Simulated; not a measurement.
# CH5AlOSi: rigid scan of one bond length, by script

How does the energy of CH5AlOSi change as one bond is stretched? Aim: a rigid scan of one bond length, for CH5AlOSi, run from a script.

Computed with the Python package of the program. Level of theory: Hartree-Fock/6-31G*.

**1. Starting point**

Bond lengths: Si1–Al2 2.296 Å, Al2–C3 1.912 Å, Al2–O4 1.870 Å, C3–O4 1.445 Å, Si1–H5 1.502 Å, Si1–H6 1.520 Å, Si1–H7 1.489 Å, C3–H8 1.042 Å, C3–H9 1.177 Å. Angles (14 of 16 angles, heavy atoms first): Si1–Al2–C3 138.4°, Si1–Al2–O4 152.7°, C3–Al2–O4 44.9°, Al2–C3–O4 66.0°, Al2–O4–C3 69.1°, Al2–Si1–H5 111.6°, Al2–Si1–H6 111.3°, Al2–Si1–H7 111.7°, Al2–C3–H8 120.7°, Al2–C3–H9 117.4°, O4–C3–H8 115.0°, O4–C3–H9 108.1°, H5–Si1–H6 106.9°, H5–Si1–H7 108.3°.

No structure file is read: the coordinates are typed or built in the script.

**2. The script**

scan.py reads:

```python
'''Potential curve of CH5AlOSi along one bond.'''

import dft as az
import numpy as np

geometry_ang = [
    ('Si', (-0.6202, 1.3645, -1.1661)),
    ('Al', (0.7008, -0.1697, -0.0839)),
    ('C', (0.5623, -1.3977, 1.375)),
    ('O', (1.2979, -1.9112, 0.2422)),
    ('H', (-1.7427, 0.6997, -1.9103)),
    ('H', (-1.2539, 2.3375, -0.1854)),
    ('H', (0.164, 2.1815, -2.1332)),
    ('H', (-0.3353, -1.8869, 1.5752)),
    ('H', (1.3156, -1.264, 2.2695)),
]
mol = az.Crystal.molecule()
for symbol, xyz in geometry_ang:
    mol = mol.atom(symbol, xyz)

symbols = [site.symbol for site in mol.cartesian_sites]
start = np.array([site.position_ang for site in mol.cartesian_sites])
axis = (start[8] - start[2]) / np.linalg.norm(start[8] - start[2])
moving = [8]
lengths, energies = [1.036, 1.083, 1.13, 1.177, 1.224, 1.271, 1.318, 1.389], []
for length in lengths:
    xyz = start.copy()
    xyz[moving] += (length - np.linalg.norm(start[8] - start[2])) * axis
    point = az.Crystal.molecule()
    for symbol, place in zip(symbols, xyz):
        point = point.atom(symbol, place.tolist())
    setup = (
        point.calculation()
        .basis(gaussian='6-31G*')  # the orbital basis, by name
        .functional('hf')
    )
    rep = setup.run(threads=1, backend='cpu').report
    energies.append(rep['free_energy_ev'])
    print(f'r = {length:6.3f} A  E = {energies[-1]:.5f} eV  <S^2> = {abs(rep["mean_field"]["state"]["spin_squared"]):.3f}')

# quartic fit about the minimum
fit = np.polynomial.Polynomial.fit(lengths, np.array(energies) - min(energies), 4).convert()
roots = [r.real for r in fit.deriv().roots() if abs(r.imag) < 1e-9 and fit.deriv(2)(r.real) > 0]
r_e = min(roots, key=lambda r: abs(r - lengths[int(np.argmin(energies))]))
print(f'minimum of the fit at {r_e:.4f} A, force constant {fit.deriv(2)(r_e):.2f} eV/A^2')
```

**3. The input behind the calls**

The package turns the script's settings into the engine's input (first run):

```yaml
crystal:
  periodic: [false, false, false]
  atoms:
    - { symbol: Si, position_ang: [-0.6202, 1.3645, -1.1661] }
    - { symbol: Al, position_ang: [0.7008, -0.1697, -0.0839] }
    - { symbol: C, position_ang: [0.5623, -1.3977, 1.375] }
    - { symbol: O, position_ang: [1.2979, -1.9112, 0.2422] }
    - { symbol: H, position_ang: [-1.7427, 0.6997, -1.9103] }
    - { symbol: H, position_ang: [-1.2539, 2.3375, -0.1854] }
    - { symbol: H, position_ang: [0.164, 2.1815, -2.1332] }
    - { symbol: H, position_ang: [-0.3353, -1.8869, 1.5752] }
    - { symbol: H, position_ang: [1.2253246218729557, -1.28002259133889, 2.1623032314686825] }
basis:
  gaussian:
    orbitals: "6-31G*"
hamiltonian:
  xc: hf
```

**4. The run**

The run is started by

```console
> python scan.py
```

Standard output:

```text
r =  1.036 A  E = -17588.78108 eV  <S^2> = 0.000
r =  1.083 A  E = -17588.82260 eV  <S^2> = 0.000
r =  1.130 A  E = -17588.78381 eV  <S^2> = 0.000
r =  1.177 A  E = -17588.68449 eV  <S^2> = 0.000
r =  1.224 A  E = -17588.54017 eV  <S^2> = 0.000
r =  1.271 A  E = -17588.36304 eV  <S^2> = 0.000
r =  1.318 A  E = -17588.16267 eV  <S^2> = 0.000
r =  1.389 A  E = -17587.83206 eV  <S^2> = 0.000
minimum of the fit at 1.0819 A, force constant 36.12 eV/A^2
```

Wall time 6.8 s (1 thread of Arm Neoverse V1, shared host); peak memory 0.19 GiB.

**5. What changed from run to run**

The engine's inputs for some of the other runs:

Run 2, against run 1:

```diff
@@ -12 +12 @@
-    - { symbol: H, position_ang: [1.2253246218729557, -1.28002259133889, 2.1623032314686825] }
+    - { symbol: H, position_ang: [1.2554039242166128, -1.2746839444208666, 2.198020656062339] }
```

Run 7, against run 1:

```diff
@@ -12 +12 @@
-    - { symbol: H, position_ang: [1.2253246218729557, -1.28002259133889, 2.1623032314686825] }
+    - { symbol: H, position_ang: [1.4058004359348992, -1.2479907098307501, 2.3766077790306213] }
```

Run 8, against run 1:

```diff
@@ -12 +12 @@
-    - { symbol: H, position_ang: [1.2253246218729557, -1.28002259133889, 2.1623032314686825] }
+    - { symbol: H, position_ang: [1.451239382028509, -1.239925945337566, 2.4305638885231664] }
```

**6. The runs side by side**

The 8 runs, in the order started:

```tsv
run	distance (Å)	energy from run 2 (eV)	SCF cycles	CPU time (s)
1	1.04	0.0415	25	0.85
2	1.08	0.0000	12	0.73
3	1.13	0.0388	12	0.74
4	1.18	0.1381	12	0.87
5	1.22	0.2824	12	0.74
6	1.27	0.4596	12	0.74
7	1.32	0.6599	12	0.75
8	1.39	0.9905	12	0.85
```

**7. Outcome**

```
                        quantity     value
bond length at the fit's minimum  1.0819 Å
                   runs compared         8
                 range of energy  0.991 eV
      lowest point, distance (Å)      1.08
```

In words: The lowest point, at 1.08, lies inside the range. The ends stand 0.0415 and 0.991 eV above it. The distance scanned is the script's pair 2, 8. The rest of the molecule is held rigid at a force-field or estimated start geometry, and the basis set is modest; single-reference methods fail as a bond breaks. The orbitals are restricted, so S² is zero by construction.
